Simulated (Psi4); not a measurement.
# C3H7B (SMILES C=CBC): HF/STO-3G

What is the energy change on altering one bond length of C3H7B at HF/STO-3G? 

Program for the calculation: Psi4 1.11.

## (1) The molecule

The species is C3H7B (11 atoms), meant as a singlet with charge 0. SMILES: `C=CBC`. Geometry: relaxed at PBE0-D4/def2-TZVP. This is one conformer, not always the lowest.

Bond lengths: C1–C2 1.337 Å, C2–B3 1.544 Å, B3–C4 1.560 Å, C1–H5 1.087 Å, C1–H6 1.087 Å, C2–H7 1.091 Å, B3–H8 1.203 Å, C4–H9 1.098 Å, C4–H10 1.090 Å, C4–H11 1.098 Å. Some angles: C1–C2–B3 121.1°, C2–B3–C4 121.9°, C1–C2–H7 117.6°, B3–C2–H7 121.2°, C2–C1–H5 123.0°, C2–C1–H6 120.6°, C2–B3–H8 116.7°, C4–B3–H8 121.5°, B3–C4–H9 109.7°, B3–C4–H10 115.5°.

## (2) Energy and forces at HF/STO-3G

File job.in:

```
memory 2.2 GB

molecule {
  C     -1.811200     0.396800     0.970100
  C     -0.942800    -0.124700     0.097600
  B      0.556800     0.239600     0.148600
  C      1.587000    -0.368900    -0.853000
  H     -2.871700     0.158400     0.964800
  H     -1.475800     1.092700     1.734300
  H     -1.331100    -0.818800    -0.648500
  H      0.894500     1.017600     1.001800
  H      1.279900    -0.144300    -1.882900
  H      2.618100    -0.040700    -0.722200
  H      1.561700    -1.464800    -0.790200
  units angstrom
  symmetry c1
}

set globals {
  reference rhf
  puream true
  e_convergence 1e-09
  d_convergence 1e-08
  scf_type pk
}

e_tot, wfn = gradient("scf/STO-3G", return_wfn=True)
oeprop(wfn, "DIPOLE", "WIBERG_LOWDIN_INDICES", "MULLIKEN_CHARGES", title="SCF")
print_variables()
```

The run is started by

```bash
$ psi4 job.in job.out -n 1
```

job.out (excerpt; [...] marks lines left out):

```text
[...]
  Running in c1 symmetry.
[...]
  Nuclear repulsion =   98.722250610762131
[...]
  Multiplicity = 1
[...]
  Nalpha       = 15
  Nbeta        = 15
[...]
    Number of basis functions: 27
[...]
   @RHF iter   1:  -140.60805932242511   -3.56956e+00   4.38471e-03 DIIS/ADIIS
[...]
   @RHF iter  11:  -140.62043818690756   -1.98952e-13   2.26301e-09 DIIS
[...]
    Orbital Energies [Eh]
    ---------------------
    Doubly Occupied:
       1A    -11.036859     2A    -10.995370     3A    -10.985760
       4A     -7.394312     5A     -0.982059     6A     -0.899114
       7A     -0.740197     8A     -0.629209     9A     -0.555275
      10A     -0.536021    11A     -0.504349    12A     -0.486135
      13A     -0.411441    14A     -0.397726    15A     -0.328744
[...]
  @RHF Final Energy:  -140.62043818690756
   => Energetics <=
    Nuclear Repulsion Energy =             98.7222506107621314
    One-Electron Energy =                -384.9202369958783265
    Two-Electron Energy =                 145.5775481982086603
    Total Energy =                       -140.6204381869075632
[...]
  -Total Gradient:
     Atom            X                  Y                   Z
    ------   -----------------  -----------------  -----------------
       1       -0.018813864600     0.009558872318     0.016559885460
       2        0.021947753827    -0.005276453617    -0.012493376757
       3       -0.002406277546    -0.021126020568    -0.024759306676
       4       -0.006144454477     0.013062186976     0.017293415628
       5       -0.001431205241    -0.001366862677    -0.001123432533
       6        0.003764863579     0.001185635537     0.000504928511
       7       -0.003102287037    -0.003715204778    -0.003713945981
       8        0.005227419506     0.016428923870     0.018471945842
       9       -0.003778771886    -0.000717314840    -0.008879380772
      10        0.006694932944     0.001320837411    -0.000115853323
      11       -0.001958109069    -0.009354599633    -0.001744879398
[...]
 Multipole Moments:
 ------------------------------------------------------------------------------------
     Multipole            Electronic (a.u.)      Nuclear  (a.u.)        Total (a.u.)
 ------------------------------------------------------------------------------------
 L = 1.  Multiply by 2.5417464519 to convert [e a0] to [Debye]
 Dipole X            :         -1.0856246            0.8485777           -0.2370469
 Dipole Y            :          0.4994685           -0.5481407           -0.0486722
 Dipole Z            :          0.8707133           -0.8643149            0.0063984
 Magnitude           :                                                    0.2420768
[...]
  Mulliken Charges: (a.u.)
   Center  Symbol    Alpha    Beta     Spin     Total
       1     C     3.04615  3.04615  0.00000 -0.09230
       2     C     3.09125  3.09125  0.00000 -0.18250
       3     B     2.34324  2.34324  0.00000  0.31351
       4     C     3.14906  3.14906  0.00000 -0.29811
       5     H     0.46841  0.46841  0.00000  0.06319
       6     H     0.46648  0.46648  0.00000  0.06704
       7     H     0.47724  0.47724  0.00000  0.04551
       8     H     0.54293  0.54293  0.00000 -0.08585
       9     H     0.47089  0.47089  0.00000  0.05821
      10     H     0.47345  0.47345  0.00000  0.05310
      11     H     0.47091  0.47091  0.00000  0.05819
[...]
```

Wall time 2.3 s (1 thread of Intel Xeon Platinum 8488C (Sapphire Rapids), shared host); peak memory 0.18 GiB.

## (3) The distorted shape: a single-point energy at HF/STO-3G

File c3h7b_ase.py:

```python
import numpy as np
from ase.calculators.psi4 import Psi4
from ase import Atoms

a = Atoms(['C', 'C', 'B', 'C', 'H', 'H', 'H', 'H', 'H', 'H', 'H'], positions=[
    [-1.765140, 0.363114, 1.124567],
    [-0.896740, -0.158386, 0.252067],
    [0.602860, 0.205914, 0.303067],
    [1.633060, -0.402586, -0.698533],
    [-2.825640, 0.124714, 1.119267],
    [-1.429740, 1.059014, 1.888767],
    [-1.285040, -0.852486, -0.494033],
    [0.940560, 0.983914, 1.156267],
    [1.279900, -0.144300, -1.882900],
    [2.664160, -0.074386, -0.567733],
    [1.607760, -1.498486, -0.635733],
])
calc = Psi4(atoms=a, method='hf', basis='STO-3G', memory='2200MB', num_threads=1, charge=0, multiplicity=1, label='c3h7b')
calc.psi4.set_options({'puream': True, 'e_convergence': 1e-09, 'd_convergence': 1e-08, 'scf_type': 'pk'})
a.calc = calc

print(f'energy: {a.get_potential_energy():.6f} eV')
```

The run is started by

```bash
$ python c3h7b_ase.py
```

c3h7b.dat (excerpt; [...] marks lines left out):

```text
[...]
  Running in c1 symmetry.
[...]
  Nuclear repulsion =   98.188331170126943
[...]
  Multiplicity = 1
[...]
  Nalpha       = 15
  Nbeta        = 15
[...]
    Number of basis functions: 27
[...]
   @RHF iter   1:  -140.58849887871571   -3.65447e+00   4.33484e-03 DIIS/ADIIS
[...]
   @RHF iter  11:  -140.60072937745795   -5.68434e-14   2.70219e-09 DIIS
[...]
    Orbital Energies [Eh]
    ---------------------
    Doubly Occupied:
       1A    -11.036345     2A    -11.001603     3A    -10.985532
       4A     -7.394079     5A     -0.981499     6A     -0.883779
       7A     -0.739122     8A     -0.628060     9A     -0.554245
      10A     -0.532762    11A     -0.488865    12A     -0.469323
      13A     -0.408147    14A     -0.395531    15A     -0.327926
[...]
  @RHF Final Energy:  -140.60072937745795
   => Energetics <=
    Nuclear Repulsion Energy =             98.1883311701269434
    One-Electron Energy =                -383.9244838712023693
    Two-Electron Energy =                 145.1354233236174593
    Total Energy =                       -140.6007293774579523
[...]
 Multipole Moments:
 ------------------------------------------------------------------------------------
     Multipole            Electronic (a.u.)      Nuclear  (a.u.)        Total (a.u.)
 ------------------------------------------------------------------------------------
 L = 1.  Multiply by 2.5417464519 to convert [e a0] to [Debye]
 Dipole X            :         -1.0326948            0.8102135           -0.2224812
 Dipole Y            :          0.4647489           -0.5200830           -0.0553342
 Dipole Z            :          1.0116412           -0.9929732            0.0186680
 Magnitude           :                                                    0.2300180
[...]
```

On the terminal:

```text
energy: -3825.940722 eV
```

Run time: 1.6 s. Hardware: 1 thread of Intel Xeon Platinum 8488C (Sapphire Rapids), shared host; peak memory 0.19 GiB.

## (4) Results

Level: HF/STO-3G.

```
                                                         quantity          value
                                        first shape: total energy  -140.62044 Eh
                                       first shape: dipole moment         0.62 D
                                         first shape: HOMO energy       -8.95 eV
                                         first shape: LUMO energy        5.74 eV
                                       first shape: HOMO–LUMO gap       14.69 eV
                            first shape: largest force on an atom     1.678 eV/Å
                                    distorted shape: total energy  -140.60073 Eh
                                   distorted shape: dipole moment         0.58 D
                                     distorted shape: HOMO energy       -8.92 eV
                                     distorted shape: LUMO energy        5.70 eV
                                   distorted shape: HOMO–LUMO gap       14.63 eV
energy change with the C4–H9 bond stretched from 1.098 to 1.263 Å       0.536 eV
```

In words: With the C4–H9 bond stretched from 1.098 to 1.263 Å the energy rises by 0.54 eV (51.7 kJ/mol). The first shape isn't relaxed at this level, so the change isn't measured from a minimum. The minimal basis adds a large error of its own. The largest force (first shape) is 1.68 eV/Å: the shape isn't a stationary point for this species at this level. Mulliken charges (first shape) run from -0.30 on C4 to +0.31 on B3; they depend strongly on the basis.
